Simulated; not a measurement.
# TiSi4Mo: from a guess to a relaxed structure

The task: take a trial cell of TiSi4Mo to zero force and stress.

Computed with an electronic-structure code (DFT PBE, scalar-relativistic, plane waves, PAW, unless a step's input says otherwise).

## Step 1: The structure to begin with

Symmetry: Cmmm, No. 65, orthorhombic system. Conventional cell: a = 4.749 Å, b = 8.250 Å, c = 4.749 Å, α = 90.00°, β = 90.00°, γ = 90.00°. Ti (site symmetry mmm) has 10 Si at 2.75 Å as nearest neighbours. Around Si (site symmetry m2m) lie 5 Si at 2.74 to 2.76 Å and 2 Ti at 2.75 Å and 3 Mo at 2.75 Å. Around Si (site symmetry m2m) lie 5 Si at 2.74 to 2.76 Å and 3 Ti at 2.75 Å and 2 Mo at 2.75 Å. Mo (site symmetry mmm) has 10 Si at 2.75 Å as nearest neighbours.

Coordinates:

```cif
data_structure
_symmetry_space_group_name_H-M 'Cmmm'
_symmetry_Int_Tables_number 65
_cell_length_a 4.7493
_cell_length_b 8.2498
_cell_length_c 4.7493
_cell_angle_alpha 90.000
_cell_angle_beta 90.000
_cell_angle_gamma 90.000
_cell_volume 186.08
loop_
_atom_site_label
_atom_site_type_symbol
_atom_site_symmetry_multiplicity
_atom_site_Wyckoff_symbol
_atom_site_fract_x
_atom_site_fract_y
_atom_site_fract_z
_atom_site_occupancy
Ti1 Ti 2 c 0.50000 0.00000 0.50000 1
Si1 Si 4 i 0.00000 0.66700 0.00000 1
Si2 Si 4 j 0.50000 0.66700 0.50000 1
Mo1 Mo 2 a 0.00000 0.00000 0.00000 1
```

The start is an ordering of an alloy on its end members' structure types: elements ordered on the sites of the Si2Mo type, Ti/Mo on Mo (Cmmm, No. 65).

## Step 2: Probe: one point on a coarse mesh

input.yaml reads:

```yaml
crystal:
  lattice:
    - [2.37464427, -4.12488056, 0.0]
    - [2.37464427, 4.12488056, 0.0]
    - [0.0, 0.0, 4.74928854]
  atoms:
    - { symbol: Ti, position: [0.5, 0.5, 0.5] }
    - { symbol: Si, position: [0.333, 0.667, 0.0] }
    - { symbol: Si, position: [0.833, 0.167, 0.5] }
    - { symbol: Si, position: [0.667, 0.333, 0.0] }
    - { symbol: Si, position: [0.167, 0.833, 0.5] }
    - { symbol: Mo, position: [0.0, 0.0, 0.0] }
basis:
  ecutwfc: 420
kpoints:
  mp_grid: { grid: [4, 4, 4] }
hamiltonian:
  xc: pbe
scf:
  occupations: { method: gaussian, width: 0.1 }
  lower_state_search: "off"
output:
  forces: true
  stress: true
  eigenvalues: true
```

The run is started by

```
$ dft run input.yaml --threads 1 --pin off --max-ram 2560MiB --backend cpu --events-out ev --progress --plain --runs-dir out
```

Output, cut to the lines that bear on the results:

```text
[...]
SCF converged after 6 iterations
Free energy (F): -10001.104239 eV
[...]
E sigma→0 (E₀):  -10001.096622 eV
Entropy (-TS):   -0.015234 eV (-2.539 meV/atom)
Fermi energy:    12.040827 eV
[...]
--- Forces (eV/Å), atoms counted from 1 ---
  atom   1  Ti     0.00000000     0.00000000     0.00000000
  atom   2  Si     0.00000000    -0.19894626     0.00000000
  atom   3  Si     0.00000000     0.10454125     0.00000000
  atom   4  Si     0.00000000     0.19894626     0.00000000
  atom   5  Si     0.00000000    -0.10454125     0.00000000
  atom   6  Mo     0.00000000     0.00000000     0.00000000
[...]
--- Stress (GPa, compression-positive) ---
      -14.276474       0.000000       0.000000
        0.000000     -14.394446       0.000000
        0.000000       0.000000     -15.402535
  P = ⅓ Tr σ = -14.6912 GPa (-146.912 kbar)
--- Band table (eV; the first three rows and the last of 21) ---
  k-point 0: bands = ["-48.7043", "-44.3847", "-22.7959", "-22.7831", "-22.7769", "-20.6766", "-20.6700", "-20.6631", "0.1862", "4.3799", "6.9643", "7.1886", "7.3152", "7.3988", "8.8054", "8.8791", "9.9642", "10.6588", "10.6726", "11.1996", "11.2641", "13.2852", "14.6519", "14.7045", [...]
[...]
```

Wall time 6.2 s (1 thread of Intel Xeon Platinum 8375C at 2.90GHz (Ice Lake), shared host); peak memory 0.43 GiB.

From the probe: pressure -14.7 GPa, largest force 0.20 eV/Å, gap on this mesh none (metal). A guess like this is first relaxed loosely on the coarse mesh.

## Step 3: A loose first relaxation

input.yaml: that of step 2 with these lines changed.

```diff
@@ -25 +25,6 @@
   eigenvalues: true
+relax:
+  adjacent_minimum: "off"
+  f_tol: 0.04
+  max_steps: 70
+  cell: { stress_tol: 0.4 }
```

The run is started by

```
$ dft run input.yaml --threads 1 --pin off --max-ram 2560MiB --backend cpu --events-out ev --progress --plain --runs-dir out
```

Output:

```text
Warning: RAYON_NUM_THREADS=1 ignored (pool sized by the plan → 1); use --threads N
Engine: dft, x86_64-unknown-linux-gnu
Pseudopotentials: kind: paw
Pseudopotential: Ti, paw, valence charge 12, recommended cutoff 420 eV (normal), Ti.paw
Pseudopotential: Si, paw, valence charge 4, recommended cutoff 420 eV (normal), Si.paw
Pseudopotential: Mo, paw, valence charge 14, recommended cutoff 420 eV (normal), Mo.paw
Functional definition: PBE
  parameter kappa = 0.804
  parameter beta = 0.06672455060314922
  exchange = pbe_x(kappa = kappa, mu = beta*pi^2/3)
  correlation = pbe_c(beta = beta)
Crystal: 6 atoms, lattice volume = 93.040 Å³
Basis set: ecut = 420 eV, 1797 PW (Γ), exchange–correlation on 64×64×64 points (8 copies of the dense FFT grid, shifted against one another)
Bands: 27, of which v1, the nominal top of the filled ones, is band 21 counted from 1 (20 counted from 0)
Symmetry: 8 space group operations
Space group: Cmmm (ITA 65), of the structure as read, at distance tolerance 4.5e-5 Å
k-points: 21 of 64
Non-local potential: Ti, projectors of the file, l = 0: 3, l = 1: 2, l = 2: 3, l = 3: 1
Non-local potential: Si, projectors of the file, l = 0: 2, l = 1: 2, l = 2: 2
Non-local potential: Mo, projectors of the file, l = 0: 3, l = 1: 2, l = 2: 2, l = 3: 1
PAW form: soft (Blöchl's): semilocal exchange-correlation on the pseudo side does not see the compensation charge
PAW one-centre angular grid: Ti, 590 points (default); XC on 64 Gauss nodes
PAW one-centre angular grid: Si, 110 points (default); XC on 64 Gauss nodes
PAW one-centre angular grid: Mo, 590 points (default); XC on 64 Gauss nodes
Initial density: superposition of atomic densities (neutral atoms: chi_scale 0, normalization atom), corrected by the library's trained network
Initial wavefunctions: pseudopotential atomic-orbital guess
Functional: x = pbe(κ = 0.804, μ = 0.2195149727645171), c = pbe(β = 0.06672455060314922)
SCF iter   1: F=—  HF=-10001.110903 eV  |F-HF|=—  |Δ(HF+E_count)|=         —  Δρ=7.59e-3  dr2=6.12e-2  ethr=1.77e-3  ⟨swp⟩=5.8  Hψ=2495  notcnv=0
preconditioner: auto → Kerker (q_TF=auto, 2.390 Å⁻¹)  [metal: Δε(μ)=0.064 eV  Ē_g=5.993 eV  σ=0.100 eV  W_gap=0.35  n_scr=20 (ndim 8)  ℏωp=19.6 eV  f_vac=0.000  D(μ)=2.72/eV (n_scr^D=20)]
SCF iter   2: F=—  HF=-10001.105395 eV  |F-HF|=—  |Δ(HF+E_count)|=   5.51e-3  Δρ=3.73e-3  dr2=1.23e-2  ethr=1.46e-4  ⟨swp⟩=1.1  Hψ=739  notcnv=0  defer=1
SCF iter   3: F=—  HF=-10001.104209 eV  |F-HF|=—  |Δ(HF+E_count)|=   1.19e-3  Δρ=6.93e-4  dr2=3.59e-4  ethr=2.94e-5  ⟨swp⟩=2.0  Hψ=690  notcnv=0  defer=1
SCF iter   4: F=—  HF=-10001.104185 eV  |F-HF|=—  |Δ(HF+E_count)|=   2.44e-5  Δρ=1.01e-4  dr2=7.84e-6  ethr=8.56e-7  ⟨swp⟩=2.5  Hψ=806  notcnv=0  defer=1
SCF iter   5: F=—  HF=-10001.104239 eV  |F-HF|=—  |Δ(HF+E_count)|=   5.41e-5  Δρ=2.16e-5  dr2=4.88e-7  ethr=1.87e-8  ⟨swp⟩=2.5  Hψ=873  notcnv=0  defer=1
SCF iter   6: F=-10001.104239 eV  HF=-10001.104239 eV  |F-HF|=5.04e-9  |Δ(HF+E_count)|=   1.35e-8  Δρ=3.96e-6  dr2=1.53e-8  ethr=2.38e-10  ⟨swp⟩=8.4  Hψ=2372  notcnv=0
SCF 1 converged in 6 iterations: F = -10001.104239 eV  dr2 = 1.53e-8
relax step   1: F+E_penalty+E_count = -10001.10423901 eV  Δ(F+E_penalty+E_count) = +0.000e0 eV  max|allowed force component| = 1.989e-1 eV/Å  Δτ_max = 0.0000 Å  P = -14.691 GPa  Ω = 93.040 Å³  (6 SCF iters, dr2 threshold 1.00e-7 eV, accepted)
Crystal: 6 atoms, lattice volume = 81.628 Å³
Basis set: ecut = 420 eV, 1601 PW (Γ), exchange–correlation on 64×64×64 points (8 copies of the dense FFT grid, shifted against one another)
Initial density: handed on by an earlier stage of this run
Initial wavefunctions: those handed on with the density
iter 1 solved again at ethr=2.20e-3 eV; its pass at ethr=3.10e-3 eV (dr2=9.24e-1 eV) is discarded
SCF iter   1: F=—  HF=-10001.692770 eV  |F-HF|=—  |Δ(HF+E_count)|=         —  Δρ=2.04e-2  dr2=9.30e-1  ethr=2.20e-3  ⟨swp⟩=1.1  Hψ=3028  notcnv=0
preconditioner: auto → Resta (q_TF=auto, 2.442 Å⁻¹)  ε∞=10.9  [insulator: Δε(μ)=0.122 eV  Ē_g=6.649 eV  σ=0.100 eV  W_gap=0.61  n_scr=20 (ndim 8)  ℏωp=21.0 eV  f_vac=0.000  D(μ)=1.76/eV (n_scr^D=8)  ε∞_Penn≈10.9]
SCF iter   2: F=—  HF=-10001.610991 eV  |F-HF|=—  |Δ(HF+E_count)|=   8.18e-2  Δρ=9.80e-3  dr2=2.19e-1  ethr=2.20e-3  ⟨swp⟩=2.1  Hψ=718  notcnv=0  defer=1
SCF iter   3: F=—  HF=-10001.585451 eV  |F-HF|=—  |Δ(HF+E_count)|=   2.55e-2  Δρ=9.01e-4  dr2=5.43e-4  ethr=5.20e-4  ⟨swp⟩=2.1  Hψ=728  notcnv=0  defer=1
SCF iter   4: F=—  HF=-10001.585661 eV  |F-HF|=—  |Δ(HF+E_count)|=   2.10e-4  Δρ=1.83e-4  dr2=2.10e-5  ethr=1.29e-6  ⟨swp⟩=2.6  Hψ=1077  notcnv=0  defer=5
SCF iter   5: F=—  HF=-10001.585660 eV  |F-HF|=—  |Δ(HF+E_count)|=   4.62e-7  Δρ=5.55e-5  dr2=3.16e-6  ethr=5.00e-8  ⟨swp⟩=2.6  Hψ=972  notcnv=0  defer=5
SCF iter   6: F=-10001.585659 eV  HF=-10001.585660 eV  |F-HF|=4.58e-8  |Δ(HF+E_count)|=   5.44e-7  Δρ=7.88e-6  dr2=6.64e-8  ethr=1.43e-9  ⟨swp⟩=7.8  Hψ=2609  notcnv=0
SCF 2 converged in 6 iterations: F = -10001.585659 eV  dr2 = 6.64e-8
relax step   2: F+E_penalty+E_count = -10001.58565949 eV  Δ(F+E_penalty+E_count) = -4.814e-1 eV  max|allowed force component| = 2.817e-1 eV/Å  Δτ_max = 0.0168 Å  P = +3.724 GPa  Ω = 81.628 Å³  energy of the carried Pulay correction = +2.374e-3 eV  (6 SCF iters, dr2 threshold 6.00e-7 eV, accepted)
Crystal: 6 atoms, lattice volume = 83.623 Å³
Basis set: ecut = 420 eV, 1645 PW (Γ), exchange–correlation on 64×64×64 points (8 copies of the dense FFT grid, shifted against one another)
iter 1 solved again at ethr=8.88e-5 eV; its pass at ethr=3.10e-3 eV (dr2=3.73e-2 eV) is discarded
SCF iter   1: F=—  HF=-10001.613292 eV  |F-HF|=—  |Δ(HF+E_count)|=         —  Δρ=4.14e-3  dr2=3.74e-2  ethr=8.88e-5  ⟨swp⟩=1.0  Hψ=2815  notcnv=0
preconditioner: auto → Kerker (q_TF=auto, 2.432 Å⁻¹)  [metal: Δε(μ)=0.025 eV  Ē_g=6.565 eV  σ=0.100 eV  W_gap=0.14  n_scr=20 (ndim 8)  ℏωp=20.7 eV  f_vac=0.000  D(μ)=2.51/eV (n_scr^D=20)]
SCF iter   2: F=—  HF=-10001.610145 eV  |F-HF|=—  |Δ(HF+E_count)|=   3.15e-3  Δρ=2.02e-3  dr2=9.65e-3  ethr=8.88e-5  ⟨swp⟩=1.0  Hψ=567  notcnv=0
SCF iter   3: F=—  HF=-10001.608976 eV  |F-HF|=—  |Δ(HF+E_count)|=   1.17e-3  Δρ=2.14e-4  dr2=4.91e-5  ethr=2.30e-5  ⟨swp⟩=1.8  Hψ=596  notcnv=0
SCF iter   4: F=—  HF=-10001.608968 eV  |F-HF|=—  |Δ(HF+E_count)|=   8.22e-6  Δρ=5.32e-5  dr2=2.20e-6  ethr=1.17e-7  ⟨swp⟩=2.3  Hψ=835  notcnv=0
iter 5 did not close the SCF: its close was put off for the readings that it lacked (scf_convergence_deferred on its scf_iter line)
SCF iter   5: F=-10001.608967 eV  HF=-10001.608967 eV  |F-HF|=1.48e-7  |Δ(HF+E_count)|=   2.19e-7  Δρ=1.31e-5  dr2=1.98e-7  ethr=5.23e-9  ⟨swp⟩=2.3  Hψ=920  notcnv=0
SCF iter   6: F=-10001.608967 eV  HF=-10001.608967 eV  |F-HF|=3.98e-9  |Δ(HF+E_count)|=   2.24e-8  Δρ=2.44e-6  dr2=6.79e-9  ethr=4.72e-10  ⟨swp⟩=2.8  Hψ=2046  notcnv=0
SCF 3 converged in 6 iterations: F = -10001.608967 eV  dr2 = 6.79e-9
relax step   3: F+E_penalty+E_count = -10001.60896745 eV  Δ(F+E_penalty+E_count) = -2.331e-2 eV  max|allowed force component| = 9.152e-2 eV/Å  Δτ_max = 0.0139 Å  P = -0.664 GPa  Ω = 83.623 Å³  energy of the carried Pulay correction = +1.937e-3 eV  (6 SCF iters, dr2 threshold 6.00e-7 eV, accepted)
Crystal: 6 atoms, lattice volume = 83.244 Å³
Basis set: ecut = 420 eV, 1629 PW (Γ), exchange–correlation on 64×64×64 points (8 copies of the dense FFT grid, shifted against one another)
iter 1 solved again at ethr=7.42e-6 eV; its pass at ethr=3.10e-3 eV (dr2=3.12e-3 eV) is discarded
SCF iter   1: F=—  HF=-10001.611045 eV  |F-HF|=—  |Δ(HF+E_count)|=         —  Δρ=1.21e-3  dr2=3.08e-3  ethr=7.42e-6  ⟨swp⟩=2.4  Hψ=2620  notcnv=0
preconditioner: auto → Kerker (q_TF=auto, 2.434 Å⁻¹)  [metal: Δε(μ)=0.082 eV  Ē_g=6.575 eV  σ=0.100 eV  W_gap=0.42  n_scr=20 (ndim 8)  ℏωp=20.8 eV  f_vac=0.000  D(μ)=2.11/eV (n_scr^D=20)]
SCF iter   2: F=—  HF=-10001.610706 eV  |F-HF|=—  |Δ(HF+E_count)|=   3.39e-4  Δρ=6.40e-4  dr2=8.79e-4  ethr=7.34e-6  ⟨swp⟩=1.0  Hψ=567  notcnv=0
SCF iter   3: F=—  HF=-10001.610548 eV  |F-HF|=—  |Δ(HF+E_count)|=   1.58e-4  Δρ=9.07e-5  dr2=1.43e-5  ethr=2.09e-6  ⟨swp⟩=2.3  Hψ=722  notcnv=0
SCF iter   4: F=—  HF=-10001.610526 eV  |F-HF|=—  |Δ(HF+E_count)|=   2.23e-5  Δρ=2.11e-5  dr2=2.89e-7  ethr=3.40e-8  ⟨swp⟩=2.0  Hψ=800  notcnv=0
iter 5 did not close the SCF: its close was put off for the readings that it lacked (scf_convergence_deferred on its scf_iter line)
SCF iter   5: F=-10001.610526 eV  HF=-10001.610526 eV  |F-HF|=1.04e-8  |Δ(HF+E_count)|=   2.59e-8  Δρ=4.86e-6  dr2=1.71e-8  ethr=6.88e-10  ⟨swp⟩=2.0  Hψ=895  notcnv=0
SCF iter   6: F=-10001.610526 eV  HF=-10001.610526 eV  |F-HF|=5.13e-10  |Δ(HF+E_count)|=   1.62e-9  Δρ=9.30e-7  dr2=7.88e-10  ethr=4.08e-11  ⟨swp⟩=2.1  Hψ=1702  notcnv=0
SCF 4 converged in 6 iterations: F = -10001.610526 eV  dr2 = 7.88e-10
relax step   4: F+E_penalty+E_count = -10001.61052560 eV  Δ(F+E_penalty+E_count) = -1.558e-3 eV  max|allowed force component| = 4.018e-2 eV/Å  Δτ_max = 0.0136 Å  P = +0.032 GPa  Ω = 83.244 Å³  energy of the carried Pulay correction = +2.019e-3 eV  (6 SCF iters, dr2 threshold 6.00e-7 eV, accepted)
Crystal: 6 atoms, lattice volume = 83.271 Å³
iter 1 solved again at ethr=3.13e-7 eV; its pass at ethr=3.10e-3 eV (dr2=1.32e-4 eV) is discarded
SCF iter   1: F=—  HF=-10001.610733 eV  |F-HF|=—  |Δ(HF+E_count)|=         —  Δρ=2.77e-4  dr2=1.32e-4  ethr=3.13e-7  ⟨swp⟩=2.1  Hψ=2471  notcnv=0
preconditioner: auto → Kerker (q_TF=auto, 2.434 Å⁻¹)  [metal: Δε(μ)=0.086 eV  Ē_g=6.573 eV  σ=0.100 eV  W_gap=0.45  n_scr=20 (ndim 8)  ℏωp=20.7 eV  f_vac=0.000  D(μ)=2.22/eV (n_scr^D=20)]
SCF iter   2: F=—  HF=-10001.610718 eV  |F-HF|=—  |Δ(HF+E_count)|=   1.56e-5  Δρ=1.49e-4  dr2=4.05e-5  ethr=3.13e-7  ⟨swp⟩=1.0  Hψ=567  notcnv=0
SCF iter   3: F=—  HF=-10001.610688 eV  |F-HF|=—  |Δ(HF+E_count)|=   2.94e-5  Δρ=2.21e-5  dr2=6.60e-7  ethr=9.63e-8  ⟨swp⟩=2.0  Hψ=757  notcnv=0
iter 4 did not close the SCF: its close was put off for the readings that it lacked (scf_convergence_deferred on its scf_iter line)
SCF iter   4: F=-10001.610688 eV  HF=-10001.610688 eV  |F-HF|=3.88e-9  |Δ(HF+E_count)|=   1.21e-7  Δρ=5.16e-6  dr2=1.53e-8  ethr=1.57e-9  ⟨swp⟩=2.0  Hψ=829  notcnv=0
iter 5 did not close the SCF: its close was put off for the readings that it lacked (scf_convergence_deferred on its scf_iter line)
SCF iter   5: F=-10001.610688 eV  HF=-10001.610688 eV  |F-HF|=6.98e-10  |Δ(HF+E_count)|=  4.24e-10  Δρ=1.14e-6  dr2=1.06e-9  ethr=3.64e-11  ⟨swp⟩=2.3  Hψ=883  notcnv=0
SCF iter   6: F=-10001.610688 eV  HF=-10001.610688 eV  |F-HF|=3.64e-12  |Δ(HF+E_count)|=  1.02e-10  Δρ=1.68e-7  dr2=1.57e-11  ethr=2.53e-12  ⟨swp⟩=1.1  Hψ=1436  notcnv=0
SCF 5 converged in 6 iterations: F = -10001.610688 eV  dr2 = 1.57e-11
relax step   5: F+E_penalty+E_count = -10001.61068824 eV  Δ(F+E_penalty+E_count) = -1.626e-4 eV  max|allowed force component| = 1.556e-4 eV/Å  Δτ_max = 0.0040 Å  P = -0.003 GPa  Ω = 83.271 Å³  energy of the carried Pulay correction = +2.014e-3 eV  (6 SCF iters, dr2 threshold 1.01e-7 eV, accepted)
Initial wavefunctions: pseudopotential atomic-orbital guess (no wavefunctions were taken with the density)
iter 1 solved again at ethr=1.12e-7 eV; its pass at ethr=3.10e-3 eV (dr2=4.72e-5 eV) is discarded
SCF iter   1: F=—  HF=-10001.609216 eV  |F-HF|=—  |Δ(HF+E_count)|=         —  Δρ=1.32e-4  dr2=1.84e-6  ethr=1.12e-7  ⟨swp⟩=3.0  Hψ=3959  notcnv=0
preconditioner: auto → Kerker (q_TF=auto, 2.434 Å⁻¹)  [metal: Δε(μ)=0.085 eV  Ē_g=6.573 eV  σ=0.100 eV  W_gap=0.45  n_scr=20 (ndim 8)  ℏωp=20.7 eV  f_vac=0.000  D(μ)=2.21/eV (n_scr^D=20)]
SCF iter   2: F=—  HF=-10001.609195 eV  |F-HF|=—  |Δ(HF+E_count)|=   2.03e-5  Δρ=6.88e-5  dr2=4.95e-7  ethr=4.39e-9  ⟨swp⟩=2.2  Hψ=1003  notcnv=0
iter 3 did not close the SCF: its close was put off for the readings that it lacked (scf_convergence_deferred on its scf_iter line)
SCF iter   3: F=-10001.609196 eV  HF=-10001.609196 eV  |F-HF|=6.02e-9  |Δ(HF+E_count)|=   7.58e-7  Δρ=4.97e-6  dr2=3.24e-9  ethr=1.18e-9  ⟨swp⟩=2.2  Hψ=988  notcnv=0
iter 4 did not close the SCF: its close was put off for the readings that it lacked (scf_convergence_deferred on its scf_iter line)
SCF iter   4: F=-10001.609196 eV  HF=-10001.609196 eV  |F-HF|=1.09e-10  |Δ(HF+E_count)|=   6.35e-9  Δρ=9.42e-7  dr2=5.01e-10  ethr=7.71e-12  ⟨swp⟩=2.0  Hψ=1008  notcnv=0
iter 5 did not close the SCF: its close was put off for the readings that it lacked (scf_convergence_deferred on its scf_iter line)
SCF iter   5: F=-10001.609196 eV  HF=-10001.609196 eV  |F-HF|=1.82e-12  |Δ(HF+E_count)|=  9.28e-11  Δρ=1.54e-7  dr2=9.60e-12  ethr=1.19e-12  ⟨swp⟩=2.4  Hψ=762  notcnv=0
SCF iter   6: F=-10001.609196 eV  HF=-10001.609196 eV  |F-HF|=0.00e0  |Δ(HF+E_count)|=  5.46e-12  Δρ=2.53e-8  dr2=4.04e-13  ethr=1.00e-12  ⟨swp⟩=2.3  Hψ=1456  notcnv=0
SCF 6 converged in 6 iterations: F = -10001.609196 eV  dr2 = 4.04e-13
relax step   6: F+E_penalty+E_count = -10001.60919625 eV  Δ(F+E_penalty+E_count) = +1.492e-3 eV  max|allowed force component| = 1.214e-4 eV/Å  Δτ_max = 0.0000 Å  P = -0.016 GPa  Ω = 83.271 Å³  stress off target by 2.16e-2 GPa  SCF on the basis re-selected at this cell (its energy is not comparable with the rows above)  (6 SCF iters)
basis re-selected at this cell: Δ(F+E_penalty+E_count) = +1.492e-3 eV, ΔP = -0.013 GPa vs the last step (what re-selecting the basis moved, of the pressure what is left beyond the Pulay correction that the steps carried, after the strain that the cell walked since its last selection, with what the two solves' SCF thresholds leave and, on support functions, any second-order correction that the steps lacked; it is no measure of the basis error at this ecutwfc). This SCF's stress stands 2.16e-2 GPa from its target on what of the cell is left free (relax.cell.stress_tol is 4.00e-1 GPa) and its largest allowed force component is 1.21e-4 eV/Å (relax.f_tol is 4.00e-2 eV/Å): within both
SCF converged after 6 iterations
Free energy (F): -10001.609196 eV
Harris-Foulkes:  -10001.609196 eV  (|F-HF|=0.00e0)
Internal energy: -10001.598139 eV  (E = F + TS)
E sigma→0 (E₀):  -10001.603668 eV
Entropy (-TS):   -0.011057 eV (-1.843 meV/atom)
Fermi energy:    13.830005 eV
--- Per-component energies (eV) ---
  E_band       = -167.017599
  E_kinetic    = 887.803799
  E_local      = -2181.864546  (includes V_loc(G=0)·N_el)
  E_nonlocal   = 250.622775
  E_hartree    = 874.495809
  E_xc         = -509.092565
  E_vxc        = -548.064819  (∫ρ·V_xc dr)
  E_paw        = -6299.486354  (= ΣΔE_a)
  E_vpaw       = -324.506635  (= ΣTr[D̂ρ^β])
  E_aug_tail   = 0.000206  (compensation charges beyond the density's cutoff)
  E_ewald      = -3024.077264
  E_smearing   = -0.011057  (= −TS)
  E_closure    = 0.000000  (closes the sum)
  Σ components = -10001.609196   (vs F -10001.609196, Δ=0.00e0)
--- Forces (eV/Å), atoms counted from 1 ---
  atom   1  Ti    -0.00000000     0.00000000     0.00000000
  atom   2  Si     0.00000000    -0.00005096     0.00000000
  atom   3  Si     0.00000000     0.00012142     0.00000000
  atom   4  Si     0.00000000     0.00005096     0.00000000
  atom   5  Si     0.00000000    -0.00012142     0.00000000
  atom   6  Mo    -0.00000000     0.00000000     0.00000000
  max |Σ_I F_I| component: 1.36e-20 eV/Å
--- Stress (GPa, compression-positive) ---
       -0.018081       0.000000       0.000000
        0.000000      -0.009578       0.000000
        0.000000       0.000000      -0.021600
  P = ⅓ Tr σ = -0.0164 GPa (-0.164 kbar)
--- Band table (eV; the first three rows and the last of 21) ---
  k-point 0: bands = ["-46.7898", "-42.2669", "-20.9417", "-20.9175", "-20.9153", "-18.6012", "-18.6002", "-18.5929", "1.1448", "5.8298", "8.0563", "8.5139", "8.7049", "8.9889", "10.3491", "10.5639", "11.4311", "12.1196", "12.2657", "12.7390", "13.0440", "15.2979", "16.8890", "16.9369", "16.9883", "17.2317", "17.3421"]
  k-point 1: bands = ["-46.7898", "-42.2669", "-20.9413", "-20.9175", "-20.9162", "-18.6028", "-18.6000", "-18.5977", "1.6027", "4.7177", "8.4182", "8.5748", "9.0404", "9.0618", "9.9502", "11.2155", "11.7650", "11.9767", "12.0463", "12.6640", "13.0253", "13.9316", "16.5691", "16.7173", "17.2362", "17.3264", "17.3835"]
  k-point 2: bands = ["-46.7897", "-42.2668", "-20.9408", "-20.9196", "-20.9149", "-18.6045", "-18.6025", "-18.5998", "2.8085", "2.9918", "8.9098", "9.0949", "9.1965", "9.6075", "9.9150", "9.9290", "11.7765", "11.8535", "12.2437", "12.6664", "12.8769", "12.9932", "16.7592", "17.2397", "17.3681", "17.5007", "17.6709"]
  k-point 20: bands = ["-46.7895", "-42.2666", "-20.9496", "-20.9188", "-20.9167", "-18.6075", "-18.6061", "-18.6017", "4.0451", "4.2608", "5.7382", "6.3110", "9.5801", "9.6556", "9.9789", "10.0010", "12.1668", "12.3598", "13.2659", "13.7711", "13.7774", "14.4636", "14.5617", "15.5943", "15.6827", "16.4900", "16.6714"]
--- Relaxed structure (5 steps of the walk, 5 accepted, 1 SCFs on fresh bases) ---
  F+E_penalty+E_count = -10001.60919625 eV   max|allowed force component| = 1.214e-4 eV/Å   (the final SCF, on the basis selected at the relaxed cell)
  cell:  # Å, volume = 83.2707 Å³
    - [2.279828633162245, -4.014301316874618, 0.0]
    - [2.279828633162245, 4.014301316874618, 0.0]
    - [0.0, 0.0, 4.549354619147735]
  atoms:
    - { symbol: Ti, position: [0.5, 0.5, 0.5] }
    - { symbol: Si, position: [0.33457873631492435, 0.6654212636850756, 0.0] }
    - { symbol: Si, position: [0.8291463345654584, 0.17085366543454156, 0.5] }
    - { symbol: Si, position: [0.6654212636850756, 0.33457873631492435, 0.0] }
    - { symbol: Si, position: [0.17085366543454156, 0.8291463345654584, 0.5] }
    - { symbol: Mo, position: [7.009186693383138e-20, -7.009186693383138e-20, 0.0] }
```

Wall time 22 s (1 thread of Intel Xeon Platinum 8375C at 2.90GHz (Ice Lake), shared host); peak memory 0.45 GiB.

The steps of the relaxation:

| step | E - E(step 1) (eV/cell) | largest force component (eV/Å) | pressure (GPa) | volume (Å³) |
| --- | --- | --- | --- | --- |
| 1 | 0.0000 | 0.1989 | -14.69 | 93.04 |
| 2 | -0.4814 | 0.2817 | 3.72 | 81.63 |
| 3 | -0.5047 | 0.0915 | -0.66 | 83.62 |
| 4 | -0.5063 | 0.0402 | 0.03 | 83.24 |
| 5 | -0.5064 | 0.0002 | 0.00 | 83.27 |
| 6 | -0.5050 | 0.0001 | -0.02 | 83.27 |

Step 1 is the start. Step 6 repeats the geometry before it on a plane-wave basis chosen anew for that cell, so its energy need not be comparable with the rows above.

Lengths and angles in the start's conventional setting:

|  | before | after | change |
| --- | --- | --- | --- |
| a (Å) | 4.749 | 4.560 | -4.0 % |
| b (Å) | 8.250 | 8.029 | -2.7 % |
| c (Å) | 4.749 | 4.549 | -4.2 % |
| volume (Å³/atom) | 15.51 | 13.88 | -10.5 % |
| shortest distance (Å) | 2.741 | 2.610 | -4.8 % |
| space group (0.01 Å) | Cmmm | Cmmm | same |

Forces and stress were held to the start's 8 operations: a distortion of lower symmetry was not tested.

(Continued in part 2 of 2.)
